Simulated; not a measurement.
# Alloy of AlN and ScN (9 of 48 Al sites exchanged), 96 atoms, part 2 of 2

unnamed code, PAW. Earlier steps stand in the parts before.

## 3. HSE06 on the final geometry

Contents of in.yaml:

```yaml
crystal:
  lattice:
    - [9.597542, 0.000000, 0.000000]
    - [0.000000, 11.081484, 0.000000]
    - [0.000000, 0.000000, 9.994021]
  atoms:
    - { symbol: Al, position: [0.169477, 0.084781, 0.248011] }
    - { symbol: Al, position: [0.000140, 0.339459, 0.251064] }
    - { symbol: Al, position: [0.500502, 0.079248, 0.250683] }
    - { symbol: Al, position: [0.339851, 0.336310, 0.752031] }
    - { symbol: Al, position: [0.167161, 0.586262, 0.250271] }
    - { symbol: Al, position: [0.997842, 0.826132, 0.245571] }
    - { symbol: Al, position: [0.829243, 0.086106, 0.754464] }
    - { symbol: Al, position: [0.665388, 0.338658, 0.248082] }
    - { symbol: Al, position: [0.665693, 0.338782, 0.748193] }
    - { symbol: Al, position: [0.503373, 0.585273, 0.248781] }
    - { symbol: Al, position: [0.505068, 0.584385, 0.748022] }
    - { symbol: Al, position: [0.339396, 0.830049, 0.244887] }
    - { symbol: Al, position: [0.341091, 0.827458, 0.750644] }
    - { symbol: Al, position: [0.831297, 0.581951, 0.246825] }
    - { symbol: Al, position: [0.826112, 0.583182, 0.749242] }
    - { symbol: Al, position: [0.664205, 0.826710, 0.246354] }
    - { symbol: Al, position: [0.662660, 0.829171, 0.750984] }
    - { symbol: Al, position: [0.998407, 0.172650, 0.493880] }
    - { symbol: Al, position: [0.005415, 0.170378, 0.001282] }
    - { symbol: Al, position: [0.336899, 0.173022, 0.495688] }
    - { symbol: Al, position: [0.335977, 0.161992, 0.001210] }
    - { symbol: Al, position: [0.172499, 0.416279, 0.495569] }
    - { symbol: Al, position: [0.164289, 0.419039, 0.001407] }
    - { symbol: Al, position: [0.995306, 0.658490, 0.493445] }
    - { symbol: Al, position: [0.999868, 0.663822, 0.003744] }
    - { symbol: Al, position: [0.669374, 0.173950, 0.496852] }
    - { symbol: Al, position: [0.661430, 0.171310, 0.998860] }
    - { symbol: Al, position: [0.501156, 0.417836, 0.501090] }
    - { symbol: Al, position: [0.504598, 0.420499, 0.996156] }
    - { symbol: Al, position: [0.341315, 0.664201, 0.495919] }
    - { symbol: Al, position: [0.335376, 0.665609, 0.000825] }
    - { symbol: Al, position: [0.168311, 0.914803, 0.006363] }
    - { symbol: Al, position: [0.827476, 0.419777, 0.495941] }
    - { symbol: Al, position: [0.833106, 0.416872, 0.000737] }
    - { symbol: Al, position: [0.665369, 0.663014, 0.498431] }
    - { symbol: Al, position: [0.666594, 0.665499, 0.998855] }
    - { symbol: Al, position: [0.501146, 0.909445, 0.496871] }
    - { symbol: Al, position: [0.501589, 0.915794, 0.000285] }
    - { symbol: Al, position: [0.831407, 0.913140, 0.000814] }
    - { symbol: Sc, position: [0.170282, 0.081413, 0.743112] }
    - { symbol: Sc, position: [0.995485, 0.334329, 0.738357] }
    - { symbol: Sc, position: [0.507001, 0.081821, 0.737914] }
    - { symbol: Sc, position: [0.336809, 0.333314, 0.236400] }
    - { symbol: Sc, position: [0.170225, 0.584471, 0.740607] }
    - { symbol: Sc, position: [0.995598, 0.831421, 0.746861] }
    - { symbol: Sc, position: [0.832645, 0.088662, 0.231642] }
    - { symbol: Sc, position: [0.172024, 0.913538, 0.481938] }
    - { symbol: Sc, position: [0.826583, 0.919505, 0.490705] }
    - { symbol: N, position: [0.015919, 0.177502, 0.190291] }
    - { symbol: N, position: [0.988980, 0.157317, 0.683828] }
    - { symbol: N, position: [0.336546, 0.151668, 0.190075] }
    - { symbol: N, position: [0.338667, 0.179517, 0.684701] }
    - { symbol: N, position: [0.156893, 0.425678, 0.191409] }
    - { symbol: N, position: [0.180336, 0.410251, 0.684771] }
    - { symbol: N, position: [0.999120, 0.662451, 0.193755] }
    - { symbol: N, position: [0.984987, 0.658009, 0.682180] }
    - { symbol: N, position: [0.649491, 0.176972, 0.188083] }
    - { symbol: N, position: [0.679911, 0.178812, 0.688244] }
    - { symbol: N, position: [0.512852, 0.427229, 0.184154] }
    - { symbol: N, position: [0.501470, 0.419686, 0.693968] }
    - { symbol: N, position: [0.335385, 0.665234, 0.191519] }
    - { symbol: N, position: [0.349948, 0.669103, 0.685704] }
    - { symbol: N, position: [0.166793, 0.914001, 0.201965] }
    - { symbol: N, position: [0.180484, 0.904527, 0.688228] }
    - { symbol: N, position: [0.833027, 0.415910, 0.192043] }
    - { symbol: N, position: [0.817980, 0.425752, 0.685001] }
    - { symbol: N, position: [0.667236, 0.664709, 0.188568] }
    - { symbol: N, position: [0.667200, 0.667063, 0.690857] }
    - { symbol: N, position: [0.503487, 0.914751, 0.190558] }
    - { symbol: N, position: [0.501162, 0.902887, 0.686450] }
    - { symbol: N, position: [0.831162, 0.904689, 0.193093] }
    - { symbol: N, position: [0.816159, 0.924256, 0.699736] }
    - { symbol: N, position: [0.168114, 0.098358, 0.439987] }
    - { symbol: N, position: [0.167495, 0.080750, 0.951822] }
    - { symbol: N, position: [0.999250, 0.340183, 0.446230] }
    - { symbol: N, position: [0.999924, 0.335049, 0.946635] }
    - { symbol: N, position: [0.503160, 0.080892, 0.447058] }
    - { symbol: N, position: [0.501597, 0.081350, 0.945639] }
    - { symbol: N, position: [0.338775, 0.336445, 0.442531] }
    - { symbol: N, position: [0.334491, 0.332891, 0.949727] }
    - { symbol: N, position: [0.170009, 0.583228, 0.444681] }
    - { symbol: N, position: [0.167716, 0.584609, 0.949141] }
    - { symbol: N, position: [0.995972, 0.819557, 0.436575] }
    - { symbol: N, position: [0.001152, 0.831737, 0.955914] }
    - { symbol: N, position: [0.832732, 0.098864, 0.435534] }
    - { symbol: N, position: [0.833302, 0.085316, 0.953485] }
    - { symbol: N, position: [0.663654, 0.336574, 0.438923] }
    - { symbol: N, position: [0.667952, 0.335357, 0.939280] }
    - { symbol: N, position: [0.502675, 0.579290, 0.439836] }
    - { symbol: N, position: [0.500717, 0.585011, 0.939123] }
    - { symbol: N, position: [0.348076, 0.823565, 0.431977] }
    - { symbol: N, position: [0.334695, 0.832282, 0.945196] }
    - { symbol: N, position: [0.828870, 0.581308, 0.436181] }
    - { symbol: N, position: [0.833299, 0.582935, 0.942306] }
    - { symbol: N, position: [0.656197, 0.823196, 0.435043] }
    - { symbol: N, position: [0.665702, 0.831232, 0.942853] }
kpoints:
  mp_grid: { grid: [1, 1, 1] }
hamiltonian:
  xc: hse06
scf:
  occupations: { method: fermi_dirac, width: 0.01 }
output:
  forces: true
  eigenvalues: true
  populations: true
  eigenstates: { kpoints: [[0, 0, 0]], e_range: [-6.0, 6.0], localisation: true }
  write_density: true
  write_potential: true
  elf: true
  volumetric_format: npy
```

Started as:

```
$ dft run in.yaml --threads 2 --pin off --max-ram 19000MiB --runs-dir r --events-out ev --progress --plain --backend cuda --devices 0, --max-vram 18GiB
```

Log:

```text
Pseudopotentials: kind: paw
Functional definition: HSE06
  parameter a = 0.25
  parameter omega = 0.11/bohr
  exchange = pbe_x - a*pbe_x_sr(omega) + a*exact_x_sr(omega)
  correlation = pbe_c
Crystal: 96 atoms, lattice volume = 1062.914 Å³
Basis set: ecut = 420 eV, 20825 PW (Γ), exchange–correlation on 144×150×144 points (8 copies of the dense FFT grid, shifted against one another)
Bands: 324, of which v1, the nominal top of the filled ones, is band 228 counted from 1 (227 counted from 0)
Symmetry: 1 space group operations
Space group: P1 (ITA 1), of the structure as read, at distance tolerance 1.0e-4 Å
k-points: 1
Non-local potential: Al, projectors of the file, l = 0: 2, l = 1: 2, l = 2: 1
Non-local potential: Sc, projectors of the file, l = 0: 3, l = 1: 2, l = 2: 3, l = 3: 1
Non-local potential: N, projectors of the file, l = 0: 2, l = 1: 2, l = 2: 1
PAW form: soft (Blöchl's): semilocal exchange-correlation on the pseudo side does not see the compensation charge
PAW frozen core: Al, regenerated for the run's functional, and the local potential with it (the file was generated under x = pbe(κ = 0.804, μ = 0.2195149727645171), c = pbe(β = 0.06672455060314922))
PAW frozen core: Sc, regenerated for the run's functional, and the local potential with it (the file was generated under x = pbe(κ = 0.804, μ = 0.2195149727645171), c = pbe(β = 0.06672455060314922))
PAW frozen core: N, regenerated for the run's functional, and the local potential with it (the file was generated under x = pbe(κ = 0.804, μ = 0.2195149727645171), c = pbe(β = 0.06672455060314922))
PAW one-centre angular grid: Al, 110 points (default); XC on 64 Gauss nodes
PAW one-centre angular grid: Sc, 590 points (default); XC on 64 Gauss nodes
PAW one-centre angular grid: N, 110 points (default); XC on 64 Gauss nodes
Initial density: superposition of atomic densities (neutral atoms: chi_scale 0, normalization atom), corrected by the library's trained network
Initial wavefunctions: pseudopotential atomic-orbital guess
Functional: x = pbe(κ = 0.804, μ = 0.2195149727645171), c = pbe(β = 0.06672455060314922), warm-up for x = pbe(κ = 0.804, μ = 0.2195149727645171) + 0.25 (exact − pbe) at short range (hse, ω = 0.20786987370883472 Å⁻¹), c = pbe(β = 0.06672455060314922); HSE06 as pw.x's `hse` composes it (authors' and Libxc's form: `xc: wpbeh`)
SCF iter   1: F=—  HF=-58748.410768 eV  |F-HF|=—  |Δ(HF+E_count)|=         —  Δρ=2.83e-3  dr2=1.23e-1  ethr=1.77e-3  ⟨swp⟩=12.0  Hψ=1677  notcnv=0
preconditioner: auto → none  [insulator: Δε(μ)=3.911 eV  Ē_g=11.389 eV  σ=0.010 eV  W_gap=1.00  n_scr=252 (ndim 8)  ℏωp=22.3 eV  f_vac=0.000  D(μ)=0.00/eV (n_scr^D=0)]
SCF iter   2: F=—  HF=-58748.432800 eV  |F-HF|=—  |Δ(HF+E_count)|=   2.20e-2  Δρ=1.15e-3  dr2=1.48e-2  ethr=2.70e-5  ⟨swp⟩=9.0  Hψ=1177  notcnv=0  defer=10
iter 3 solved again at ethr=3.15e-7 eV; its pass at ethr=3.24e-6 eV (dr2=1.44e-3 eV) is discarded
SCF iter   3: F=-58748.431795 eV  HF=-58748.432335 eV  |F-HF|=5.40e-4  |Δ(HF+E_count)|=   4.65e-4  Δρ=3.74e-4  dr2=1.42e-3  ethr=3.15e-7  ⟨swp⟩=9.0  Hψ=1613  notcnv=0  defer=6
SCF 1 stopped early in 3 iterations: F = -58748.431795 eV  dr2 = 1.42e-3
Initial density: handed on by an earlier stage of this run
Initial wavefunctions: those handed on with the density
Functional: x = pbe(κ = 0.804, μ = 0.2195149727645171) + 0.25 (exact − pbe) at short range (hse, ω = 0.20786987370883472 Å⁻¹), c = pbe(β = 0.06672455060314922); HSE06 as pw.x's `hse` composes it (authors' and Libxc's form: `xc: wpbeh`)
Exchange kernel: α = 0.2500, screened, ω = 0.2079 Å⁻¹, Wigner–Seitz truncation, v(0) = 913.1417 eV·Å³, q-mesh 1×1×1, nearest image of the exchange supercell L = 9.60 Å, pair-density grid 48×54×48, without the augmentation charges, whose exchange is taken in its separable form (sized by the pseudopotential files, 72×75×72 at the most)
Frozen-core exchange: fock
SCF iter   1: F=—  HF=-58768.945753 eV  |F-HF|=—  |Δ(HF+E_count)|=         —  Δρ=9.55e-3  dr2=1.50e0  ethr=3.12e-6  ⟨swp⟩=12.0  Hψ=1926  notcnv=0
preconditioner: auto → none  [insulator: Δε(μ)=5.197 eV  Ē_g=13.513 eV  σ=0.010 eV  W_gap=1.00  n_scr=252 (ndim 8)  ℏωp=22.3 eV  f_vac=0.000  D(μ)=0.00/eV (n_scr^D=0)]
SCF iter   2: F=—  HF=-58768.600158 eV  |F-HF|=—  |Δ(HF+E_count)|=   3.46e-1  Δρ=6.04e-3  dr2=6.00e-1  ethr=3.12e-6  ⟨swp⟩=9.0  Hψ=1595  notcnv=0
SCF iter   3: F=—  HF=-58768.477348 eV  |F-HF|=—  |Δ(HF+E_count)|=   1.23e-1  Δρ=2.20e-3  dr2=5.64e-2  ethr=3.12e-6  ⟨swp⟩=7.0  Hψ=1349  notcnv=0
SCF iter   4: F=—  HF=-58768.667540 eV  |F-HF|=—  |Δ(HF+E_count)|=   1.90e-1  Δρ=1.32e-3  dr2=2.30e-2  ethr=3.12e-6  ⟨swp⟩=6.0  Hψ=1301  notcnv=0
SCF iter   5: F=—  HF=-58768.660952 eV  |F-HF|=—  |Δ(HF+E_count)|=   6.59e-3  Δρ=3.75e-4  dr2=2.72e-3  ethr=3.12e-6  ⟨swp⟩=5.0  Hψ=967  notcnv=0
SCF iter   6: F=—  HF=-58768.660501 eV  |F-HF|=—  |Δ(HF+E_count)|=   4.51e-4  Δρ=1.38e-4  dr2=3.36e-4  ethr=4.20e-7  ⟨swp⟩=5.0  Hψ=802  notcnv=0
SCF iter   7: F=—  HF=-58768.662594 eV  |F-HF|=—  |Δ(HF+E_count)|=   2.09e-3  Δρ=1.27e-4  dr2=2.25e-4  ethr=3.01e-8  ⟨swp⟩=6.0  Hψ=1148  notcnv=0
SCF iter   8: F=-58768.662538 eV  HF=-58768.662543 eV  |F-HF|=5.16e-6  |Δ(HF+E_count)|=   5.07e-5  Δρ=2.65e-5  dr2=1.16e-5  ethr=3.01e-8  ⟨swp⟩=3.0  Hψ=655  notcnv=0
SCF 2 stopped early in 8 iterations: F = -58768.662538 eV  dr2 = 1.16e-5
  Residual-converged pass: ⟨swp⟩=4.0  Hψ=829  notcnv=0  max |occ|·‖R‖ = 6.1e-6 eV (tolerance 6.7e-6 eV)  dr2=1.19e-5  dr2_onsite=1.06e-6  max |Δocc| = 0.0e0
[... from here the SCF cycle lines were not kept, up to the last twenty ...]
hybrid outer 1: dexx = +2.173e-1 eV, tail = 1.67e-4 eV
SCF iter   1: F=—  HF=-58768.661665 eV  |F-HF|=—  |Δ(HF+E_count)|=         —  Δρ=2.70e-5  dr2=4.85e-6  ethr=1.83e-7  ⟨swp⟩=15.0  Hψ=945  notcnv=0
preconditioner: auto → none  [insulator: Δε(μ)=5.186 eV  Ē_g=13.352 eV  σ=0.010 eV  W_gap=1.00  n_scr=252 (ndim 8)  ℏωp=22.3 eV  f_vac=0.000  D(μ)=0.00/eV (n_scr^D=0)]
SCF iter   2: F=—  HF=-58768.661666 eV  |F-HF|=—  |Δ(HF+E_count)|=   1.30e-6  Δρ=1.40e-5  dr2=1.06e-6  ethr=8.06e-10  ⟨swp⟩=4.0  Hψ=773  notcnv=0
SCF iter   3: F=—  HF=-58768.661669 eV  |F-HF|=—  |Δ(HF+E_count)|=   2.47e-6  Δρ=7.19e-6  dr2=8.02e-7  ethr=1.77e-10  ⟨swp⟩=8.0  Hψ=1024  notcnv=0  defer=9
SCF iter   4: F=—  HF=-58768.661669 eV  |F-HF|=—  |Δ(HF+E_count)|=   1.18e-7  Δρ=3.69e-6  dr2=2.86e-7  ethr=1.72e-10  ⟨swp⟩=8.0  Hψ=707  notcnv=0
SCF iter   5: F=—  HF=-58768.661669 eV  |F-HF|=—  |Δ(HF+E_count)|=   6.95e-8  Δρ=1.12e-6  dr2=2.06e-8  ethr=5.92e-11  ⟨swp⟩=6.0  Hψ=658  notcnv=0
SCF iter   6: F=-58768.661669 eV  HF=-58768.661669 eV  |F-HF|=1.45e-9  |Δ(HF+E_count)|=   3.75e-9  Δρ=3.25e-7  dr2=4.27e-9  ethr=6.93e-12 (applied; sched 3.95e-12)  ⟨swp⟩=3.0  Hψ=713  notcnv=0
SCF 3 converged in 6 iterations: F = -58768.661669 eV  dr2 = 4.27e-9
  Residual-converged pass: ⟨swp⟩=2.0  Hψ=552  notcnv=0  max |occ|·‖R‖ = 1.3e-6 eV (tolerance 2.8e-6 eV)  dr2=4.33e-9  dr2_onsite=1.09e-10  max |Δocc| = 0.0e0
hybrid outer 2: dexx = +2.674e-6 eV, tail = 2.39e-8 eV, Δε = 1.31e-3 eV (about 1.78e-5 eV left of the loop's levels), ΔF = 4.76e-3 eV/Å (tail 3.10e-4)
NSCF: frozen V_eff on 1 k-points
hybrid SCF converged: 2 outer / 14 inner (+3 warm-up), last move |dexx| = 2.67e-6 eV, tail = 2.39e-8 eV
Stability not checked: this state was not tested for a lower state beside it, because the functional holds exact exchange (a hybrid, or Hartree-Fock), whose exchange loop this test does not read (fock_operator; see scf.lower_state_search)
Free energy (F): -58768.661669 eV
Harris-Foulkes:  -58768.661669 eV  (|F-HF|=1.45e-9)
Internal energy: -58768.661669 eV  (E = F + TS)
E sigma→0 (E₀):  -58768.661669 eV
Fermi energy:    9.255392 eV
--- Per-component energies (eV) ---
  E_band       = -1433.939277
  E_kinetic    = 9800.206171
  E_local      = -20460.657926  (includes V_loc(G=0)·N_el)
  E_nonlocal   = 3218.764767
  E_hartree    = 7465.567447
  E_xc         = -4428.865787
  E_vxc        = -4887.988790  (∫ρ·V_xc dr)
  E_exx        = -1126.570084  (= α·E_x^exact, valence–valence)
  E_paw        = -32875.742784  (= ΣΔE_a)
  E_vpaw       = -1782.264449  (= ΣTr[D̂ρ^β])
  E_aug_tail   = 0.004750  (compensation charges beyond the density's cutoff)
  E_ewald      = -20357.092801
  E_core_change = -4.275417  (= ΣΔE_core)
  E_smearing   = -0.000000  (= −TS)
  E_closure    = -0.000005  (closes the sum)
  Σ components = -58768.661669   (vs F -58768.661669, Δ=0.00e0)
--- Forces (eV/Å), atoms counted from 1 ---
  atom   1  Al     0.05607828     0.06927285    -0.03957257
  atom   2  Al     0.05497205     0.06063592    -0.04916443
[... 43 atoms left out ...]
  atom  46  Sc    -0.00403512     0.15294886    -0.06524337
  atom  47  Sc     0.12165820    -0.07962280    -0.06437467
[... 8 atoms left out ...]
  atom  56  N     -0.07949068    -0.13709549    -0.06368370
[... 7 atoms left out ...]
  atom  64  N      0.07873289    -0.09618810     0.10282219
[... 6 atoms left out ...]
  atom  71  N      0.01459522    -0.16343894    -0.06424650
[... 7 atoms left out ...]
  atom  79  N     -0.00883501     0.00509845     0.15519031
[... 2 atoms left out ...]
  atom  82  N     -0.01026792     0.03197707     0.15055224
[... 2 atoms left out ...]
  atom  85  N      0.01709084     0.13754677     0.13236975
[... 11 atoms left out ...]
  max |Σ_I F_I| component: 3.99e-4 eV/Å
--- Band table (eV) ---
  k-point 0: bands = [... 216 lower levels ..., "6.2124", "6.2297", "6.2371", "6.2613", "6.3208", "6.3666", "6.3868", "6.3951", "6.4305", "6.4633", "6.4931", "6.6623", "11.8485", "11.9027", "11.9944", "12.0622", "12.2746", "12.3610", "12.4318", "12.5024", "12.5969", "12.6984", "12.7218", "12.7804", ... 84 higher levels ...]
--- Löwdin populations: 96 sites ---
  site symbol       q [e]
     0     Al      1.9349
     1     Al      1.9044
[... 94 atoms left out ...]
  spilling = 0.007383 (of n_electrons = 456.000000)
```

Wall time 60 s (1 × NVIDIA H100 80GB HBM3 with 2 threads of AMD EPYC 7R13, shared host); peak host memory 3.1 GiB.

At the Γ point alone the filled levels end at 6.662 eV and the empty ones begin at 11.849 eV, a spacing of 5.19 eV.

Frontier states and how far they spread:

```
level (eV)  spin  filling  atoms sharing it  main element  its share  largest atom
     -0.23  both     2.00              37.3             N       0.83             –
     -0.20  both     2.00              23.9             N       0.83    N58 (0.13)
     -0.17  both     2.00              22.7             N       0.84    N49 (0.11)
      0.00  both     2.00              52.6             N       0.86             –
      5.19  both     0.00              66.7             N       0.47             –
      5.24  both     0.00              23.7            Sc       0.46   Sc45 (0.11)
      5.33  both     0.00              23.0            Sc       0.49   Sc47 (0.10)
      5.40  both     0.00              24.9            Sc       0.48   Sc45 (0.11)
```

On these atoms HSE06 leaves forces up to 0.19 eV/Å (on N85), as they were relaxed at another level of theory (and may have been on other k points).

## 4. Summary of results

This closing draws on all 2 parts. Changes of volume or cell count from the first structure of part 1.

| level | time | k points | top filled to lowest empty (eV) |
| --- | --- | --- | --- |
| PBEsol, relaxation | 44 s (GPU) | (¼, ¼, ¼) | 3.88 |
| HSE06 | 60 s (GPU) | Γ | 5.19 |

```
     quantity                                                                       value
   relaxation                                            8 recorded steps, 8.52 eV gained
largest shift                                                                0.24 Å (N57)
 relaxed cell  a = 9.598 Å, b = 11.081 Å, c = 9.994 Å, α = 90.00°, β = 90.00°, γ = 90.00°
   mean bonds                                                    Al–N 1.908, N–Sc 2.052 Å
```

Relaxation gains 8.52 eV, with shifts up to 0.24 Å (N57), while the volume changes by +0.8 %. The mean lengths of the listed bonds run from Al–N 1.91 Å to N–Sc 2.05 Å. Rows on different k points differ by sampling as well as by level. With one k point the spacing samples only the states that fold onto it, so it can exceed the gap over the zone.
